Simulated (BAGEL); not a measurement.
# CH3BFN (SMILES BN=CF): a chain of runs

Aim: the energy (HF/def2-SVP), then the energy (NEVPT2(2,2)/def2-SVP), then the energy (CASPT2(2,2)/def2-SVP) of CH3BFN. 

The calculation is run with BAGEL 1.2.2.

2 further runs of the same task are left out: 2 set aside as unsound or not needed.

### 1 The structure to begin with

The species is CH3BFN (7 atoms), meant as a singlet with charge 0. As SMILES, `BN=CF`. One bond was lengthened or shortened from a relaxed shape.

Bond lengths: B1–N2 1.160 Å, N2–C3 1.223 Å, C3–F4 1.339 Å, B1–H5 1.196 Å, B1–H6 1.196 Å, C3–H7 1.088 Å. Angles: B1–N2–C3 178.6°, N2–C3–F4 122.5°, N2–B1–H5 118.8°, N2–B1–H6 118.8°, N2–C3–H7 126.7°, F4–C3–H7 110.8°, H5–B1–H6 122.5°.

### 2 The energy at HF/def2-SVP (density fitting with svp-jkfit) (run 1)

input.json

```json
{ "bagel" : [

{
  "title" : "molecule",
  "basis" : "svp",
  "df_basis" : "svp-jkfit",
  "angstrom" : "true",
  "geometry" : [
    { "atom" : "B", "xyz" : [      -0.405639,       0.925079,       0.475295 ] },
    { "atom" : "N", "xyz" : [       0.018600,      -0.008400,      -0.066500 ] },
    { "atom" : "C", "xyz" : [       0.466800,      -1.006900,      -0.611700 ] },
    { "atom" : "F", "xyz" : [       0.739900,      -2.132000,       0.060700 ] },
    { "atom" : "H", "xyz" : [       0.359261,       1.732379,       0.914295 ] },
    { "atom" : "H", "xyz" : [      -1.591439,       1.049479,       0.564195 ] },
    { "atom" : "H", "xyz" : [       0.698200,      -1.122000,      -1.669000 ] }
  ]
},

{
  "title" : "hf"
},

{
  "title" : "print",
  "file" : "orbitals.molden",
  "orbitals" : "true"
}

]}
```

The run is started by

```sh
$ BAGEL_NUM_THREADS=1 BAGEL input.json > input.out
```

Output:

```text
* using 1 threads per process

  ===============================================================
  ===============================================================

  *** Geometry ***

  { "atom" : "B", "xyz" : [     -0.766547,      1.748146,      0.898177 ] },
  { "atom" : "N", "xyz" : [      0.035149,     -0.015874,     -0.125667 ] },
  { "atom" : "C", "xyz" : [      0.882124,     -1.902765,     -1.155945 ] },
  { "atom" : "F", "xyz" : [      1.398208,     -4.028896,      0.114706 ] },
  { "atom" : "H", "xyz" : [      0.678905,      3.273722,      1.727767 ] },
  { "atom" : "H", "xyz" : [     -3.007384,      1.983228,      1.066174 ] },
  { "atom" : "H", "xyz" : [      1.319407,     -2.120273,     -3.153953 ] },

  Number of auxiliary basis functions:      358

  Since a DF basis is specified, we compute 2- and 3-index integrals:
    o Being stored without compression. Storage requirement is 0.014 GB

  Number of basis functions:       71
  Number of electrons      :       30

    * METHOD: MOLECULE                             0.13

  *** RHF ***

  === Nuclear Repulsion ===
   105.1812160812

      * DIIS with orbital gradients will be used.

  === RHF iteration (svp) ===
      0       -217.74205133          0.02477680           0.03
      1       -217.87659608          0.01667251           0.03
      2       -217.95038684          0.00185660           0.03
[... 11 lines of this table left out ...]
     14       -217.95241270          0.00000000           0.03
    * SCF iteration converged.

    * Permanent dipole moment:
           (   -0.241436,     0.265224,     0.824010) a.u.

    * METHOD: HF                                   0.54

    * METHOD: PRINT                                0.01

  ===============================================================
```

It took 0.83 s on 1 thread of Arm Neoverse V1, shared host; peak memory 0.084 GiB.

### 3 A single-point energy at NEVPT2(2,2)/def2-SVP (density fitting with svp-jkfit) (run 2)

Changes to input.json since step 2:

```diff
@@ -6,3 +6,3 @@
   "df_basis" : "svp-jkfit",
-  "angstrom" : "true",
+  "angstrom" : true,
   "geometry" : [
@@ -23,5 +23,16 @@
 {
+  "title" : "nevpt2",
+  "nstate" : 1,
+  "nact" : 2,
+  "nclosed" : 14,
+  "active" : [7, 19],
+  "maxiter" : 200,
+  "natocc" : true,
+  "ncore" : 4
+},
+
+{
   "title" : "print",
   "file" : "orbitals.molden",
-  "orbitals" : "true"
+  "orbitals" : true
 }
```

The run is started by

```sh
$ BAGEL_NUM_THREADS=1 BAGEL input.json > input.out
```

Output:

```text
* using 1 threads per process

  ===============================================================
  ===============================================================

  *** Geometry ***

[... 31 lines left out ...]
    * SCF iteration converged.
[... 1 line left out ...]
    * Permanent dipole moment:
[... 28 lines left out ...]
    * Second-order optimization converged. *
[... 9 lines left out ...]
     * ci vector, state   0, <S^2> = 0.0000
       2.     0.9989824977

  === DF-NEVPT2 calculation ===

    * 3-index integral transformation done
    * assembly done

      NEVPT2 correlation energy:   -0.5455467836      0.12

          (+0)     -0.4653770126
          (+0)'    -0.0269819886
          (+1)     -0.0037923247
          (+1)'    -0.0000000000
          (+2)     -0.0002362663
          (-1)     -0.0411098614
          (-1)'     0.0000000000
          (-2)     -0.0080493300

      NEVPT2 total energy:       -218.5053630258

    * METHOD: NEVPT2                               2.47

    * METHOD: PRINT                                0.01

  ===============================================================
```

It took 3.3 s on 1 thread of Arm Neoverse V1, shared host; peak memory 0.14 GiB.

### 4 The energy at CASPT2(2,2)/def2-SVP (density fitting with svp-jkfit) (run 3)

caspt2.json

```json
{ "bagel": [

{
  "title": "molecule",
  "basis": "svp",
  "df_basis": "svp-jkfit",
  "angstrom": true,
  "geometry": [
    { "atom": "B", "xyz": [   -0.405639,    0.925079,    0.475295 ] },
    { "atom": "N", "xyz": [    0.018600,   -0.008400,   -0.066500 ] },
    { "atom": "C", "xyz": [    0.466800,   -1.006900,   -0.611700 ] },
    { "atom": "F", "xyz": [    0.739900,   -2.132000,    0.060700 ] },
    { "atom": "H", "xyz": [    0.359261,    1.732379,    0.914295 ] },
    { "atom": "H", "xyz": [   -1.591439,    1.049479,    0.564195 ] },
    { "atom": "H", "xyz": [    0.698200,   -1.122000,   -1.669000 ] }
  ]
},
{
  "title": "hf"
},
{
  "title": "casscf",
  "nstate": 1,
  "nact": 2,
  "nclosed": 14,
  "active": [7, 19],
  "maxiter": 200,
  "natocc": true
},
{
  "title": "print",
  "file": "orbitals.molden",
  "orbitals": true
},
{
  "title": "smith",
  "method": "caspt2",
  "ms": true,
  "xms": true,
  "sssr": true,
  "shift": 0.2,
  "shift_imag": true,
  "ncore": 4
}

]}
```

The run is started by

```sh
$ BAGEL_NUM_THREADS=1 BAGEL caspt2.json > caspt2.out
```

Output:

```text
* using 1 threads per process

  ===============================================================
  ===============================================================

  *** Geometry ***

[... 33 lines left out ...]
    * Permanent dipole moment:
[... 37 lines left out ...]
     * ci vector, state   0, <S^2> = 0.0000
[... 20 lines left out ...]
       #      aibj      arbs      arbi      airj      risj      airs      arst      rist         Etot      error   time
[... 10 lines left out ...]
      ------------------------------------------------------------------------------------------------------------------

    * CASPT2 energy : state  0     -218.5094387812
        w/o shift correction       -218.5071656322
        reference weight              0.8632243431

    * METHOD: SMITH                                0.51

  ===============================================================
```

Run time: 3.6 s. Hardware: 1 thread of Arm Neoverse V1, shared host; peak memory 0.15 GiB.

### 5 Outcome

| quantity | value |
| --- | --- |
| run 1, HF/def2-SVP: total energy | -217.95241 Eh |
| run 1, HF/def2-SVP: dipole moment | 2.28 D |
| run 1, HF/def2-SVP: HOMO energy | -10.97 eV |
| run 1, HF/def2-SVP: LUMO energy | 3.44 eV |
| run 1, HF/def2-SVP: HOMO–LUMO gap | 14.41 eV |
| run 2, NEVPT2(2,2)/def2-SVP: total energy | -218.50536 Eh |
| run 3, CASPT2(2,2)/def2-SVP: total energy | -218.50944 Eh |
